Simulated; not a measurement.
# BPd5: a trial structure relaxed, part 2 of 2

The task: take a trial cell of BPd5 to zero force and stress.

DFT PBE, scalar-relativistic, plane waves, PAW. Earlier steps stand in the parts before.

## (4) Spin check on a coarse mesh

input.yaml

```yaml
crystal:
  lattice:
    - [5.0476505058, 0.0, 0.0]
    - [0.0, 5.0476505058, 0.0]
    - [0.0, 0.0, 5.0476505058]
  atoms:
    - { symbol: B, position: [0.0, 0.0, 0.0] }
    - { symbol: Pd, position: [0.5, 0.5, 0.5], spin: 1.0 }
    - { symbol: Pd, position: [0.2158355026, 0.2158355026, 0.2158355026], spin: 1.0 }
    - { symbol: Pd, position: [0.7841644974, 0.7841644974, 0.2158355026], spin: 1.0 }
    - { symbol: Pd, position: [0.7841644974, 0.2158355026, 0.7841644974], spin: 1.0 }
    - { symbol: Pd, position: [0.2158355026, 0.7841644974, 0.7841644974], spin: 1.0 }
basis:
  ecutwfc: 420
kpoints:
  mp_grid: { grid: [4, 4, 4] }
hamiltonian:
  xc: pbe
scf:
  occupations: { method: gaussian, width: 0.1 }
  lower_state_search: "off"
output:
  forces: true
  stress: true
  eigenvalues: true
  populations: true
magnetization:
  spin_polarized: true
```

The run is started by

```console
$ dft run input.yaml --threads 1 --pin off --max-ram 2560MiB --backend cpu --events-out ev --progress --plain --runs-dir out
```

The program printed (excerpt; [...] marks lines left out):

```text
[...]
SCF converged after 16 iterations
Magnetization: 0.0000 μB (46.5000 up, 46.5000 down)
Absolute magnetization: 0.0000 μB (∫|ρ↑−ρ↓|, with the PAW one-centre terms)
Spin contamination: 0.0000 ħ² per cell (⟨S²⟩ above its minimum at these occupations)
Per-site moments (μB) at R_I (Å): [(-9.222308463313621e-7, 0.7783890903463808), (2.2766767195502678e-7, 1.0248107562259898), (6.916537310668221e-7, 0.778389090346381), (6.916537306612687e-7, 0.7783890903463808), (6.916537309248325e-7, 0.7783890903463808), (6.916537309746387e-7, 0.7783890903463808)]
Free energy (F): -35015.098604 eV
[...]
E sigma→0 (E₀):  -35015.087094 eV
Entropy (-TS):   -0.023020 eV (-3.837 meV/atom)
Fermi energy:    9.719338 eV
[...]
--- Forces (eV/Å), atoms counted from 1 ---
  atom   1  B     -0.00000000     0.00000000    -0.00000000
  atom   2  Pd     0.00000000    -0.00000000     0.00000000
  atom   3  Pd    -0.00216718    -0.00216718    -0.00216718
  atom   4  Pd     0.00216718     0.00216718    -0.00216718
  atom   5  Pd     0.00216718    -0.00216718     0.00216718
  atom   6  Pd    -0.00216718     0.00216718     0.00216718
[...]
--- Stress (GPa, compression-positive) ---
        0.147140       0.000000       0.000000
        0.000000       0.147140       0.000000
       -0.000000       0.000000       0.147140
  P = ⅓ Tr σ = 0.1471 GPa (1.471 kbar)
--- Band table (eV; the first three rows and the last of 20) ---
[...]
--- Löwdin populations: 6 sites ---
  site symbol       q [e]    m [muB]
     0      B      4.2812    -0.0000
     1     Pd     17.5223     0.0000
     2     Pd     17.3298     0.0000
     3     Pd     17.3298     0.0000
     4     Pd     17.3298     0.0000
     5     Pd     17.3298     0.0000
  spilling = 0.020184 (of n_electrons = 93.000000)
```

It took 24 s on 1 thread of Arm Neoverse V2, shared host; peak memory 0.39 GiB.

Site by site:

```tsv
atom	Löwdin electrons
B1	4.28
Pd2	17.52
Pd3	17.33
Pd4	17.33
Pd5	17.33
Pd6	17.33
```

The Löwdin counts miss 1.88 of the 93 electrons, which the atomic orbitals do not span, so they are no charges.

The same cell is solved with trial moments on Pd. The largest site moment that stays is 0.00 μB and the cell's total 0.00 μB. The workflow keeps spin only above 0.25 μB on a site, so the next run goes without spin.

## (5) Relaxation on the finer mesh

The end of the coarse run is made exact in the group found at a tolerance of 0.06 Å and reduced to its primitive cell.

input.yaml

```yaml
crystal:
  lattice:
    - [5.0476505058, 0.0, 0.0]
    - [0.0, 5.0476505058, 0.0]
    - [0.0, 0.0, 5.0476505058]
  atoms:
    - { symbol: B, position: [0.0, 0.0, 0.0] }
    - { symbol: Pd, position: [0.5, 0.5, 0.5] }
    - { symbol: Pd, position: [0.2158355026, 0.2158355026, 0.2158355026] }
    - { symbol: Pd, position: [0.7841644974, 0.7841644974, 0.2158355026] }
    - { symbol: Pd, position: [0.7841644974, 0.2158355026, 0.7841644974] }
    - { symbol: Pd, position: [0.2158355026, 0.7841644974, 0.7841644974] }
basis:
  ecutwfc: 420
kpoints:
  mp_grid: { grid: [8, 8, 8] }
hamiltonian:
  xc: pbe
scf:
  occupations: { method: gaussian, width: 0.1 }
output:
  forces: true
  stress: true
  eigenvalues: true
relax:
  adjacent_minimum: "off"
  f_tol: 0.01
  max_steps: 80
  cell: { stress_tol: 0.05 }
```

The run is started by

```console
$ dft run input.yaml --threads 1 --pin off --max-ram 2560MiB --backend cpu --events-out ev --progress --plain --runs-dir out
```

The program printed (excerpt; [...] marks lines left out):

```text
Warning: RAYON_NUM_THREADS=1 ignored (pool sized by the plan → 1); use --threads N
[...]
[... 4 set-up lines as earlier in the session ...]
[...]
Crystal: 6 atoms, lattice volume = 128.608 Å³
Basis set: ecut = 420 eV, 2517 PW (Γ), exchange–correlation on 72×72×72 points (8 copies of the dense FFT grid, shifted against one another)
Bands: 56, of which v1, the nominal top of the filled ones, is band 47 counted from 1 (46 counted from 0)
[... 1 set-up line as earlier in the session ...]
Space group: P-43m (ITA 215), of the structure as read, at distance tolerance 5.0e-5 Å
k-points: 35 of 512 (time reversal used)
[...]
--- Band table (eV; the first three rows and the last of 35) ---
[...]
--- Relaxed structure (2 steps of the walk, 2 accepted, 1 SCFs on fresh bases) ---
  F+E_penalty+E_count = -35015.09356829 eV   max|allowed force component| = 6.286e-3 eV/Å   (the final SCF, on the basis selected at the relaxed cell)
  cell:  # Å, volume = 128.5551 Å³
    - [5.046958810960324, 8.827178911774831e-35, 1.364200377274292e-34]
    - [8.827178911774831e-35, 5.046958810960324, -6.419766481290786e-35]
    - [1.364200377274292e-34, -6.419766481290786e-35, 5.046958810960324]
  atoms:
    - { symbol: B, position: [-7.159781045588803e-21, -3.9744768840437225e-37, 7.159781045588783e-21] }
    - { symbol: Pd, position: [0.49999999999999994, 0.49999999999999994, 0.49999999999999994] }
    - { symbol: Pd, position: [0.2159775459233696, 0.2159775459233696, 0.2159775459233696] }
    - { symbol: Pd, position: [0.7840224540766304, 0.7840224540766304, 0.2159775459233696] }
    - { symbol: Pd, position: [0.7840224540766304, 0.2159775459233696, 0.7840224540766304] }
    - { symbol: Pd, position: [0.2159775459233696, 0.7840224540766304, 0.7840224540766304] }
```

Run time: 75 s. Hardware: 1 thread of Arm Neoverse V2, shared host; peak memory 0.45 GiB.

Relaxation path:

| step | E - E(step 1) (eV/cell) | largest force component (eV/Å) | pressure (GPa) | volume (Å³) |
| --- | --- | --- | --- | --- |
| 1 | 0.0000 | 0.0243 | 0.05 | 128.61 |
| 2 | -0.0001 | 0.0063 | 0.04 | 128.56 |
| 3 | -0.0001 | 0.0063 | 0.05 | 128.56 |

Step 1 is the start. Step 3 repeats the geometry before it on a plane-wave basis chosen anew for that cell, so its energy need not be comparable with the rows above.

|  | before | after | change |
| --- | --- | --- | --- |
| a (Å) | 5.048 | 5.047 | 0.0 % |
| b (Å) | 5.048 | 5.047 | 0.0 % |
| c (Å) | 5.048 | 5.047 | 0.0 % |
| volume (Å³/atom) | 21.43 | 21.43 | 0.0 % |
| shortest distance (Å) | 1.887 | 1.888 | +0.1 % |
| space group (0.01 Å) | P-43m | P-43m | same |

The run keeps the 24 symmetry operations of the start, so it could not have lowered the symmetry.

## (6) Results

What follows sums up all 2 parts. Changes of volume or cell count from the first structure of part 1.

| quantity | value |
| --- | --- |
| symmetry at the end (tolerance 0.05 Å) | space group P-43m (No. 215) |
| conventional cell | a = 5.047 Å, b = 5.047 Å, c = 5.047 Å, α = 90.00°, β = 90.00°, γ = 90.00° |
| volume | 21.43 Å³/atom |
| energy over the elements | +0.85 eV/atom |
| gap on the mesh | none (metal) |

In words: The space group P-43m (No. 215) is kept, and the volume per atom grows by 28.3 % from the first guess. With a positive formation energy it can't be a ground state. No finished test with a distortion of lower symmetry is shown, so the end may be a saddle point. Other magnetic orders were not searched.
